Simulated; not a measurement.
# BeP3Pd: a trial structure relaxed

Where does BeP3Pd go from the start given, cubic perovskite type (Pm-3m, No. 221)?

Computed with an electronic-structure code (DFT PBE, scalar-relativistic, plane waves, PAW, unless a step's input says otherwise).

### 1 Starting point

Symmetry: Pm-3m, No. 221, cubic system. The conventional cell has a = 4.115 Å, b = 4.115 Å, c = 4.115 Å, α = 90.00°, β = 90.00°, γ = 90.00°. Around Be (site symmetry m-3m) lie 12 P at 2.91 Å. P (site symmetry 4/mmm) is surrounded by 2 Pd at 2.06 Å and 4 Be at 2.91 Å. Pd (site symmetry m-3m) has 6 P at 2.06 Å in its first shell of neighbours.

Structure file:

```cif
data_structure
_symmetry_space_group_name_H-M 'P 1'
_symmetry_Int_Tables_number 1
_cell_length_a 4.1153
_cell_length_b 4.1153
_cell_length_c 4.1153
_cell_angle_alpha 90.000
_cell_angle_beta 90.000
_cell_angle_gamma 90.000
_cell_volume 69.70
loop_
_atom_site_label
_atom_site_type_symbol
_atom_site_fract_x
_atom_site_fract_y
_atom_site_fract_z
_atom_site_occupancy
Be1 Be 0.00000 0.00000 0.00000 1
P1 P 0.00000 0.50000 0.50000 1
P2 P 0.50000 0.00000 0.50000 1
P3 P 0.50000 0.50000 0.00000 1
Pd1 Pd 0.50000 0.50000 0.50000 1
```

### 2 Probe: one point at the start

File input.yaml:

```yaml
crystal:
  lattice:
    - [4.1153149724, 0.0, 0.0]
    - [0.0, 4.1153149724, 0.0]
    - [0.0, 0.0, 4.1153149724]
  atoms:
    - { symbol: Be, position: [0.0, 0.0, 0.0] }
    - { symbol: P, position: [0.0, 0.5, 0.5] }
    - { symbol: P, position: [0.5, 0.0, 0.5] }
    - { symbol: P, position: [0.5, 0.5, 0.0] }
    - { symbol: Pd, position: [0.5, 0.5, 0.5] }
basis:
  ecutwfc: 420
kpoints:
  mp_grid: { grid: [4, 4, 4] }
hamiltonian:
  xc: pbe
scf:
  occupations: { method: gaussian, width: 0.1 }
  lower_state_search: "off"
output:
  forces: true
  stress: true
  eigenvalues: true
```

Run with:

```console
$ dft run input.yaml --threads 1 --pin off --max-ram 2560MiB --backend cpu --events-out ev --progress --plain --runs-dir out
```

The program printed, shortened:

```text
Warning: RAYON_NUM_THREADS=1 ignored (pool sized by the plan → 1); use --threads N
[...]
Pseudopotentials: kind: paw
Pseudopotential: Be, paw, valence charge 2, recommended cutoff 420 eV (normal), Be.paw
Pseudopotential: P, paw, valence charge 5, recommended cutoff 420 eV (normal), P.paw
Pseudopotential: Pd, paw, valence charge 18, recommended cutoff 420 eV (normal), Pd.paw
Functional definition: PBE
[...]
Crystal: 5 atoms, lattice volume = 69.696 Å³
Basis set: ecut = 420 eV, 1357 PW (Γ), exchange–correlation on 60×60×60 points (8 copies of the dense FFT grid, shifted against one another)
Bands: 23, of which v1, the nominal top of the filled ones, is band 18 counted from 1 (17 counted from 0)
Symmetry: 48 space group operations
Space group: Pm-3m (ITA 221), of the structure as read, at distance tolerance 4.1e-5 Å
k-points: 10 of 64
[...]
SCF iter   1: F=—  HF=-9321.849355 eV  |F-HF|=—  |Δ(HF+E_count)|=         —  Δρ=9.82e-3  dr2=7.75e-2  ethr=1.77e-3  ⟨swp⟩=6.8  Hψ=1240  notcnv=0
[...]
SCF iter   6: F=-9321.830599 eV  HF=-9321.830599 eV  |F-HF|=3.71e-9  |Δ(HF+E_count)|=   1.87e-8  Δρ=3.36e-6  dr2=9.47e-9  ethr=2.86e-10  ⟨swp⟩=9.5  Hψ=1138  notcnv=0
[...]
SCF converged after 6 iterations
Free energy (F): -9321.830599 eV
[...]
E sigma→0 (E₀):  -9321.812450 eV
Entropy (-TS):   -0.036297 eV (-7.259 meV/atom)
Fermi energy:    12.569912 eV
[...]
--- Forces (eV/Å), atoms counted from 1 ---
  atom   1  Be    -0.00000000    -0.00000000     0.00000000
  atom   2  P      0.00000000     0.00000000    -0.00000000
  atom   3  P      0.00000000     0.00000000    -0.00000000
  atom   4  P     -0.00000000    -0.00000000     0.00000000
  atom   5  Pd     0.00000000     0.00000000     0.00000000
[...]
--- Stress (GPa, compression-positive) ---
       63.143329      -0.000000       0.000000
       -0.000000      63.143329       0.000000
       -0.000000       0.000000      63.143329
  P = ⅓ Tr σ = 63.1433 GPa (631.433 kbar)
--- Band table (eV; the first three rows and the last of 10) ---
  k-point 0: bands = ["-75.6068", "-41.5192", "-41.5192", "-41.5192", "-2.8416", "0.0825", "0.0825", "5.1475", "5.1475", "5.1475", "6.4548", "6.4548", "6.4548", "9.7997", "9.7997", "10.9620", "12.0978", "12.0978", "12.0978", "13.3335", "13.3335", "13.3335", "18.3192"]
[...]
```

Run time: 1.5 s. Hardware: 1 thread of Arm Neoverse V1, shared host; peak memory 0.3 GiB.

Read-out: pressure 63.1 GPa, largest force 0.00 eV/Å, gap on this mesh none (metal). Stress or forces are large, so a loose relaxation on a coarse mesh comes first.

### 3 Coarse relaxation

Changes to input.yaml since step 2:

```diff
@@ -24 +24,6 @@
   eigenvalues: true
+relax:
+  adjacent_minimum: "off"
+  f_tol: 0.04
+  max_steps: 70
+  cell: { stress_tol: 0.4 }
```

Run with:

```console
$ dft run input.yaml --threads 1 --pin off --max-ram 2560MiB --backend cpu --events-out ev --progress --plain --runs-dir out
```

The program printed:

```text
Warning: RAYON_NUM_THREADS=1 ignored (pool sized by the plan → 1); use --threads N
Engine: dft, aarch64-unknown-linux-gnu
[... 5 set-up lines as earlier in the session ...]
  parameter kappa = 0.804
  parameter beta = 0.06672455060314922
  exchange = pbe_x(kappa = kappa, mu = beta*pi^2/3)
  correlation = pbe_c(beta = beta)
Crystal: 5 atoms, lattice volume = 69.696 Å³
Basis set: ecut = 420 eV, 1357 PW (Γ), exchange–correlation on 60×60×60 points (8 copies of the dense FFT grid, shifted against one another)
Bands: 23, of which v1, the nominal top of the filled ones, is band 18 counted from 1 (17 counted from 0)
[... 2 set-up lines as earlier in the session ...]
k-points: 10 of 64
Non-local potential: Be, projectors of the file, l = 0: 2, l = 1: 2, l = 2: 1
Non-local potential: P, projectors of the file, l = 0: 2, l = 1: 2, l = 2: 2
Non-local potential: Pd, projectors of the file, l = 0: 2, l = 1: 2, l = 2: 2, l = 3: 1
PAW form: soft (Blöchl's): semilocal exchange-correlation on the pseudo side does not see the compensation charge
PAW one-centre angular grid: Be, 110 points (default); XC on 64 Gauss nodes
PAW one-centre angular grid: P, 110 points (default); XC on 64 Gauss nodes
PAW one-centre angular grid: Pd, 590 points (default); XC on 64 Gauss nodes
Initial density: superposition of atomic densities (neutral atoms: chi_scale 0, normalization atom), corrected by the library's trained network
Initial wavefunctions: pseudopotential atomic-orbital guess
Functional: x = pbe(κ = 0.804, μ = 0.2195149727645171), c = pbe(β = 0.06672455060314922)
SCF iter   1: F=—  HF=-9321.849355 eV  |F-HF|=—  |Δ(HF+E_count)|=         —  Δρ=9.82e-3  dr2=7.75e-2  ethr=1.77e-3  ⟨swp⟩=6.8  Hψ=1240  notcnv=0
preconditioner: auto → Resta (q_TF=auto, 2.432 Å⁻¹)  ε∞=7.5  [insulator: Δε(μ)=0.100 eV  Ē_g=9.043 eV  σ=0.100 eV  W_gap=0.51  n_scr=18 (ndim 8)  ℏωp=23.1 eV  f_vac=0.000  D(μ)=6.41/eV (n_scr^D=80)  ε∞_Penn≈7.5]
SCF iter   2: F=—  HF=-9321.833137 eV  |F-HF|=—  |Δ(HF+E_count)|=   1.62e-2  Δρ=3.48e-3  dr2=1.18e-2  ethr=2.21e-4  ⟨swp⟩=2.3  Hψ=444  notcnv=0  defer=1
SCF iter   3: F=—  HF=-9321.830784 eV  |F-HF|=—  |Δ(HF+E_count)|=   2.35e-3  Δρ=1.06e-3  dr2=7.87e-4  ethr=3.39e-5  ⟨swp⟩=2.3  Hψ=287  notcnv=0  defer=2
SCF iter   4: F=—  HF=-9321.830649 eV  |F-HF|=—  |Δ(HF+E_count)|=   1.35e-4  Δρ=1.98e-4  dr2=1.52e-5  ethr=2.25e-6  ⟨swp⟩=2.2  Hψ=330  notcnv=0  defer=2
SCF iter   5: F=—  HF=-9321.830599 eV  |F-HF|=—  |Δ(HF+E_count)|=   5.01e-5  Δρ=2.73e-5  dr2=4.44e-7  ethr=4.36e-8  ⟨swp⟩=2.3  Hψ=371  notcnv=0  defer=2
SCF iter   6: F=-9321.830599 eV  HF=-9321.830599 eV  |F-HF|=3.71e-9  |Δ(HF+E_count)|=   1.87e-8  Δρ=3.36e-6  dr2=9.47e-9  ethr=2.86e-10  ⟨swp⟩=9.5  Hψ=1138  notcnv=0
SCF 1 converged in 6 iterations: F = -9321.830599 eV  dr2 = 9.47e-9
relax step   1: F+E_penalty+E_count = -9321.83059862 eV  Δ(F+E_penalty+E_count) = +0.000e0 eV  max|allowed force component| = 1.480e-29 eV/Å  Δτ_max = 0.0000 Å  P = +63.143 GPa  Ω = 69.696 Å³  (6 SCF iters, dr2 threshold 1.00e-7 eV, accepted)
Crystal: 5 atoms, lattice volume = 80.394 Å³
Basis set: ecut = 420 eV, 1575 PW (Γ), exchange–correlation on 60×60×60 points (8 copies of the dense FFT grid, shifted against one another)
Initial density: handed on by an earlier stage of this run
Initial wavefunctions: those handed on with the density
SCF iter   1: F=—  HF=-9325.144669 eV  |F-HF|=—  |Δ(HF+E_count)|=         —  Δρ=2.38e-2  dr2=1.19e0  ethr=3.10e-3  ⟨swp⟩=8.2  Hψ=1241  notcnv=0
preconditioner: auto → Kerker (q_TF=auto, 2.375 Å⁻¹)  [metal: Δε(μ)=0.090 eV  Ē_g=8.271 eV  σ=0.100 eV  W_gap=0.43  n_scr=18 (ndim 8)  ℏωp=21.5 eV  f_vac=0.000  D(μ)=2.94/eV (n_scr^D=26)]
SCF iter   2: F=—  HF=-9324.947879 eV  |F-HF|=—  |Δ(HF+E_count)|=   1.97e-1  Δρ=1.18e-2  dr2=3.53e-1  ethr=3.10e-3  ⟨swp⟩=2.0  Hψ=324  notcnv=0  defer=5
SCF iter   3: F=—  HF=-9324.863159 eV  |F-HF|=—  |Δ(HF+E_count)|=   8.47e-2  Δρ=2.44e-3  dr2=1.33e-2  ethr=1.01e-3  ⟨swp⟩=2.8  Hψ=338  notcnv=0  defer=6
SCF iter   4: F=—  HF=-9324.860110 eV  |F-HF|=—  |Δ(HF+E_count)|=   3.05e-3  Δρ=7.63e-4  dr2=4.78e-4  ethr=3.79e-5  ⟨swp⟩=2.2  Hψ=432  notcnv=0  defer=6
SCF iter   5: F=—  HF=-9324.860106 eV  |F-HF|=—  |Δ(HF+E_count)|=   3.98e-6  Δρ=2.89e-4  dr2=2.08e-4  ethr=1.37e-6  ⟨swp⟩=2.3  Hψ=343  notcnv=0  defer=6
SCF iter   6: F=—  HF=-9324.860078 eV  |F-HF|=—  |Δ(HF+E_count)|=   2.83e-5  Δρ=9.82e-5  dr2=1.45e-5  ethr=5.95e-7  ⟨swp⟩=2.2  Hψ=289  notcnv=0  defer=6
SCF iter   7: F=—  HF=-9324.860077 eV  |F-HF|=—  |Δ(HF+E_count)|=   7.52e-7  Δρ=5.05e-5  dr2=4.72e-6  ethr=4.15e-8  ⟨swp⟩=1.7  Hψ=248  notcnv=0  defer=6
SCF iter   8: F=-9324.860077 eV  HF=-9324.860077 eV  |F-HF|=2.88e-7  |Δ(HF+E_count)|=   4.89e-7  Δρ=1.24e-5  dr2=3.62e-7  ethr=1.43e-9  ⟨swp⟩=7.8  Hψ=1110  notcnv=0
SCF 2 converged in 8 iterations: F = -9324.860077 eV  dr2 = 3.62e-7
relax step   2: F+E_penalty+E_count = -9324.86007653 eV  Δ(F+E_penalty+E_count) = -3.029e0 eV  max|allowed force component| = 5.143e-29 eV/Å  Δτ_max = 0.0000 Å  P = +30.614 GPa  Ω = 80.394 Å³  energy of the carried Pulay correction = -3.514e-3 eV  (8 SCF iters, dr2 threshold 5.00e-7 eV, accepted)
Crystal: 5 atoms, lattice volume = 92.135 Å³
Basis set: ecut = 420 eV, 1791 PW (Γ), exchange–correlation on 60×60×60 points (8 copies of the dense FFT grid, shifted against one another)
iter 1 solved again at ethr=1.44e-3 eV; its pass at ethr=3.10e-3 eV (dr2=5.04e-1 eV) is discarded
SCF iter   1: F=—  HF=-9326.342455 eV  |F-HF|=—  |Δ(HF+E_count)|=         —  Δρ=1.60e-2  dr2=5.10e-1  ethr=1.44e-3  ⟨swp⟩=1.4  Hψ=1504  notcnv=0
preconditioner: auto → Kerker (q_TF=auto, 2.322 Å⁻¹)  [metal: Δε(μ)=0.085 eV  Ē_g=7.315 eV  σ=0.100 eV  W_gap=0.45  n_scr=18 (ndim 8)  ℏωp=20.1 eV  f_vac=0.000  D(μ)=4.67/eV (n_scr^D=32)]
SCF iter   2: F=—  HF=-9326.263040 eV  |F-HF|=—  |Δ(HF+E_count)|=   7.94e-2  Δρ=7.50e-3  dr2=1.24e-1  ethr=1.44e-3  ⟨swp⟩=2.0  Hψ=304  notcnv=0
SCF iter   3: F=—  HF=-9326.234229 eV  |F-HF|=—  |Δ(HF+E_count)|=   2.88e-2  Δρ=1.92e-3  dr2=1.10e-2  ethr=3.55e-4  ⟨swp⟩=1.6  Hψ=327  notcnv=0  defer=3
SCF iter   4: F=—  HF=-9326.231711 eV  |F-HF|=—  |Δ(HF+E_count)|=   2.52e-3  Δρ=5.04e-4  dr2=2.02e-4  ethr=3.14e-5  ⟨swp⟩=2.2  Hψ=340  notcnv=0  defer=3
SCF iter   5: F=—  HF=-9326.231850 eV  |F-HF|=—  |Δ(HF+E_count)|=   1.39e-4  Δρ=1.45e-4  dr2=4.31e-5  ethr=5.76e-7  ⟨swp⟩=2.5  Hψ=387  notcnv=0  defer=3
SCF iter   6: F=—  HF=-9326.231845 eV  |F-HF|=—  |Δ(HF+E_count)|=   5.17e-6  Δρ=4.13e-5  dr2=3.05e-6  ethr=1.23e-7  ⟨swp⟩=2.0  Hψ=315  notcnv=0  defer=3
SCF iter   7: F=—  HF=-9326.231845 eV  |F-HF|=—  |Δ(HF+E_count)|=   1.65e-7  Δρ=1.82e-5  dr2=6.51e-7  ethr=1.43e-9  ⟨swp⟩=8.5  Hψ=1109  notcnv=0
SCF iter   8: F=-9326.231844 eV  HF=-9326.231844 eV  |F-HF|=6.49e-10  |Δ(HF+E_count)|=   7.20e-8  Δρ=1.48e-6  dr2=2.96e-9  ethr=1.43e-9  ⟨swp⟩=4.0  Hψ=722  notcnv=0
SCF 3 converged in 8 iterations: F = -9326.231844 eV  dr2 = 2.96e-9
relax step   3: F+E_penalty+E_count = -9326.23184447 eV  Δ(F+E_penalty+E_count) = -1.372e0 eV  max|allowed force component| = 5.554e-29 eV/Å  Δτ_max = 0.0000 Å  P = +8.933 GPa  Ω = 92.135 Å³  energy of the carried Pulay correction = -6.840e-3 eV  (8 SCF iters, dr2 threshold 5.00e-7 eV, accepted)
[... 11 lines left out ...]
relax step   4: F+E_penalty+E_count = -9326.42331758 eV  Δ(F+E_penalty+E_count) = -1.915e-1 eV  max|allowed force component| = 1.054e-29 eV/Å  Δτ_max = 0.0000 Å  P = +1.893 GPa  Ω = 98.021 Å³  energy of the carried Pulay correction = -8.336e-3 eV  (6 SCF iters, dr2 threshold 5.00e-7 eV, accepted)
[... 11 lines left out ...]
relax step   5: F+E_penalty+E_count = -9326.43389855 eV  Δ(F+E_penalty+E_count) = -1.058e-2 eV  max|allowed force component| = 1.056e-29 eV/Å  Δτ_max = 0.0000 Å  P = -0.055 GPa  Ω = 99.979 Å³  energy of the carried Pulay correction = -8.811e-3 eV  (6 SCF iters, dr2 threshold 5.00e-7 eV, accepted)
[... 11 lines left out ...]
relax step   6: F+E_penalty+E_count = -9326.51933218 eV  Δ(F+E_penalty+E_count) = -8.543e-2 eV  max|allowed force component| = 9.552e-30 eV/Å  Δτ_max = 0.0000 Å  P = +1.336 GPa  Ω = 99.979 Å³  stress off target by 1.34e0 GPa  SCF on the basis re-selected at this cell (its energy is not comparable with the rows above)  (6 SCF iters)
[... 12 lines left out ...]
relax step   7: F+E_penalty+E_count = -9326.52576959 eV  Δ(F+E_penalty+E_count) = -6.437e-3 eV  max|allowed force component| = 1.610e-28 eV/Å  Δτ_max = 0.0000 Å  P = +0.198 GPa  Ω = 101.399 Å³  energy of the carried Pulay correction = -2.913e-4 eV  (6 SCF iters, dr2 threshold 5.00e-7 eV, accepted)
iter 1 solved again at ethr=1.29e-7 eV; its pass at ethr=3.10e-3 eV (dr2=4.53e-5 eV) is discarded
SCF iter   1: F=—  HF=-9326.525973 eV  |F-HF|=—  |Δ(HF+E_count)|=         —  Δρ=8.72e-5  dr2=2.36e-7  ethr=1.29e-7  ⟨swp⟩=4.7  Hψ=1967  notcnv=0
preconditioner: auto → Kerker (q_TF=auto, 2.285 Å⁻¹)  [metal: Δε(μ)=0.149 eV  Ē_g=6.621 eV  σ=0.100 eV  W_gap=0.49  n_scr=18 (ndim 8)  ℏωp=19.2 eV  f_vac=0.000  D(μ)=6.00/eV (n_scr^D=56)]
SCF iter   2: F=—  HF=-9326.526052 eV  |F-HF|=—  |Δ(HF+E_count)|=   7.93e-5  Δρ=4.41e-5  dr2=5.71e-8  ethr=6.73e-10  ⟨swp⟩=3.0  Hψ=465  notcnv=0
iter 3 did not close the SCF: its close was put off for the readings that it lacked (scf_convergence_deferred on its scf_iter line)
SCF iter   3: F=-9326.526068 eV  HF=-9326.526068 eV  |F-HF|=9.33e-8  |Δ(HF+E_count)|=   1.62e-5  Δρ=3.50e-6  dr2=1.07e-9  ethr=1.63e-10  ⟨swp⟩=2.0  Hψ=368  notcnv=0
iter 4 did not close the SCF: its close was put off for the readings that it lacked (scf_convergence_deferred on its scf_iter line)
SCF iter   4: F=-9326.526068 eV  HF=-9326.526068 eV  |F-HF|=1.31e-10  |Δ(HF+E_count)|=   9.34e-8  Δρ=3.70e-7  dr2=1.52e-10  ethr=3.04e-12  ⟨swp⟩=2.5  Hψ=365  notcnv=0
iter 5 did not close the SCF: its close was put off for the readings that it lacked (scf_convergence_deferred on its scf_iter line)
SCF iter   5: F=-9326.526068 eV  HF=-9326.526068 eV  |F-HF|=1.82e-12  |Δ(HF+E_count)|=  1.51e-10  Δρ=8.38e-8  dr2=8.17e-12  ethr=1.00e-12  ⟨swp⟩=1.4  Hψ=251  notcnv=0
SCF iter   6: F=-9326.526068 eV  HF=-9326.526068 eV  |F-HF|=1.82e-12  |Δ(HF+E_count)|=    0.00e0  Δρ=3.16e-8  dr2=1.80e-12  ethr=1.00e-12  ⟨swp⟩=5.0  Hψ=817  notcnv=0
SCF 8 converged in 6 iterations: F = -9326.526068 eV  dr2 = 1.80e-12
relax step   8: F+E_penalty+E_count = -9326.52606843 eV  Δ(F+E_penalty+E_count) = -2.988e-4 eV  max|allowed force component| = 6.442e-29 eV/Å  Δτ_max = 0.0000 Å  P = +0.193 GPa  Ω = 101.399 Å³  stress off target by 1.93e-1 GPa  SCF on the basis re-selected at this cell (its energy is not comparable with the rows above)  (6 SCF iters)
basis re-selected at this cell: Δ(F+E_penalty+E_count) = -2.988e-4 eV, ΔP = -0.005 GPa vs the last step (what re-selecting the basis moved, of the pressure what is left beyond the Pulay correction that the steps carried, after the strain that the cell walked since its last selection, with what the two solves' SCF thresholds leave and, on support functions, any second-order correction that the steps lacked; it is no measure of the basis error at this ecutwfc). This SCF's stress stands 1.93e-1 GPa from its target on what of the cell is left free (relax.cell.stress_tol is 4.00e-1 GPa) and its largest allowed force component is 6.44e-29 eV/Å (relax.f_tol is 4.00e-2 eV/Å): within both
SCF converged after 6 iterations
Free energy (F): -9326.526068 eV
Harris-Foulkes:  -9326.526068 eV  (|F-HF|=1.82e-12)
Internal energy: -9326.496062 eV  (E = F + TS)
E sigma→0 (E₀):  -9326.511065 eV
Entropy (-TS):   -0.030007 eV (-6.001 meV/atom)
Fermi energy:    7.068559 eV
--- Per-component energies (eV) ---
  E_band       = -369.105500
  E_kinetic    = 728.760292
  E_local      = -4081.930881  (includes V_loc(G=0)·N_el)
  E_nonlocal   = 322.503504
  E_hartree    = 1709.319580
  E_xc         = -364.378149
  E_vxc        = -403.813358  (∫ρ·V_xc dr)
  E_paw        = -5517.321622  (= ΣΔE_a)
  E_vpaw       = -353.264347  (= ΣTr[D̂ρ^β])
  E_aug_tail   = 0.000221  (compensation charges beyond the density's cutoff)
  E_ewald      = -2123.449007
  E_smearing   = -0.030007  (= −TS)
  E_closure    = -0.000000  (closes the sum)
  Σ components = -9326.526068   (vs F -9326.526068, Δ=0.00e0)
--- Forces (eV/Å), atoms counted from 1 ---
  atom   1  Be     0.00000000    -0.00000000     0.00000000
  atom   2  P     -0.00000000     0.00000000     0.00000000
  atom   3  P     -0.00000000    -0.00000000    -0.00000000
  atom   4  P      0.00000000     0.00000000    -0.00000000
  atom   5  Pd    -0.00000000     0.00000000     0.00000000
  max |Σ_I F_I| component: 9.86e-29 eV/Å
--- Stress (GPa, compression-positive) ---
        0.192860       0.000000       0.000000
        0.000000       0.192860      -0.000000
        0.000000      -0.000000       0.192860
  P = ⅓ Tr σ = 0.1929 GPa (1.929 kbar)
--- Band table (eV; the first three rows and the last of 10) ---
  k-point 0: bands = ["-78.7387", "-44.5067", "-44.5067", "-44.5067", "-5.3392", "-2.9756", "-2.9756", "2.7254", "2.7254", "2.7254", "2.8951", "2.8951", "2.8951", "4.6841", "4.6841", "5.6566", "6.9091", "6.9091", "6.9091", "7.5378", "7.5378", "7.5378", "11.9751"]
  k-point 1: bands = ["-78.7387", "-44.5071", "-44.5067", "-44.5067", "-5.0467", "-3.0557", "-2.9448", "1.5185", "2.3337", "2.3337", "2.7336", "3.3727", "3.3727", "4.5704", "4.7157", "6.3897", "6.9124", "6.9124", "7.0958", "7.3878", "7.4701", "7.4701", "11.1079"]
  k-point 2: bands = ["-78.7387", "-44.5076", "-44.5067", "-44.5067", "-4.6394", "-3.2628", "-2.9134", "0.7468", "2.1528", "2.1528", "2.7419", "3.6631", "3.6631", "4.0702", "4.7633", "5.9493", "6.7322", "6.7322", "7.3303", "7.5824", "7.5824", "8.9005", "9.9698"]
  k-point 9: bands = ["-78.7386", "-44.5075", "-44.5075", "-44.5075", "-2.8568", "-2.8568", "-2.8568", "0.3578", "0.8554", "0.8554", "1.2779", "1.2779", "1.2779", "5.3086", "5.3471", "5.3471", "5.3471", "8.9318", "8.9318", "8.9318", "12.3892", "12.3892", "12.3905"]
--- Relaxed structure (6 steps of the walk, 6 accepted, 2 SCFs on fresh bases) ---
  F+E_penalty+E_count = -9326.52606843 eV   max|allowed force component| = 6.442e-29 eV/Å   (the final SCF, on the basis selected at the relaxed cell)
  cell:  # Å, volume = 101.3994 Å³
    - [4.6631397848420715, -5.904178985762119e-33, -8.345696425678023e-34]
    - [-4.877016348755594e-33, 4.6631397848420715, 1.0271626370065257e-33]
    - [1.733336949948512e-33, 1.0271626370065257e-33, 4.6631397848420715]
  atoms:
    - { symbol: Be, position: [6.520185680024159e-37, -2.772602317471738e-37, 1.1577899790332813e-37] }
    - { symbol: P, position: [1.035917352079546e-37, 0.49999999999999994, 0.49999999999999994] }
    - { symbol: P, position: [0.49999999999999994, -2.3155799583105977e-37, 0.49999999999999994] }
    - { symbol: P, position: [0.49999999999999994, 0.49999999999999994, -3.656178880981881e-38] }
    - { symbol: Pd, position: [0.49999999999999994, 0.49999999999999994, 0.49999999999999994] }
```

Run time: 15 s. Hardware: 1 thread of Arm Neoverse V1, shared host; peak memory 0.34 GiB.

Relaxation path:

```
step  E - E(step 1) (eV/cell)  largest force component (eV/Å)  pressure (GPa)  volume (Å³)
   1                   0.0000                          0.0000           63.14        69.70
   2                  -3.0295                          0.0000           30.61        80.39
   3                  -4.4012                          0.0000            8.93        92.13
   4                  -4.5927                          0.0000            1.89        98.02
   5                  -4.6033                          0.0000           -0.06        99.98
   6                  -4.6887                          0.0000            1.34        99.98
   7                  -4.6952                          0.0000            0.20       101.40
   8                  -4.6955                          0.0000            0.19       101.40
```

Step 1 is the start. Steps 6, 8 each repeat the geometry before them on a plane-wave basis chosen anew, so the energy can jump there without any move.

|  | before | after | change |
| --- | --- | --- | --- |
| a (Å) | 4.115 | 4.663 | +13.3 % |
| b (Å) | 4.115 | 4.663 | +13.3 % |
| c (Å) | 4.115 | 4.663 | +13.3 % |
| volume (Å³/atom) | 13.94 | 20.28 | +45.5 % |
| shortest distance (Å) | 2.058 | 2.332 | +13.3 % |
| space group (0.01 Å) | Pm-3m | Pm-3m | same |

The run keeps the 48 symmetry operations of the start, so it could not have lowered the symmetry.

[end of part 1 of 2]
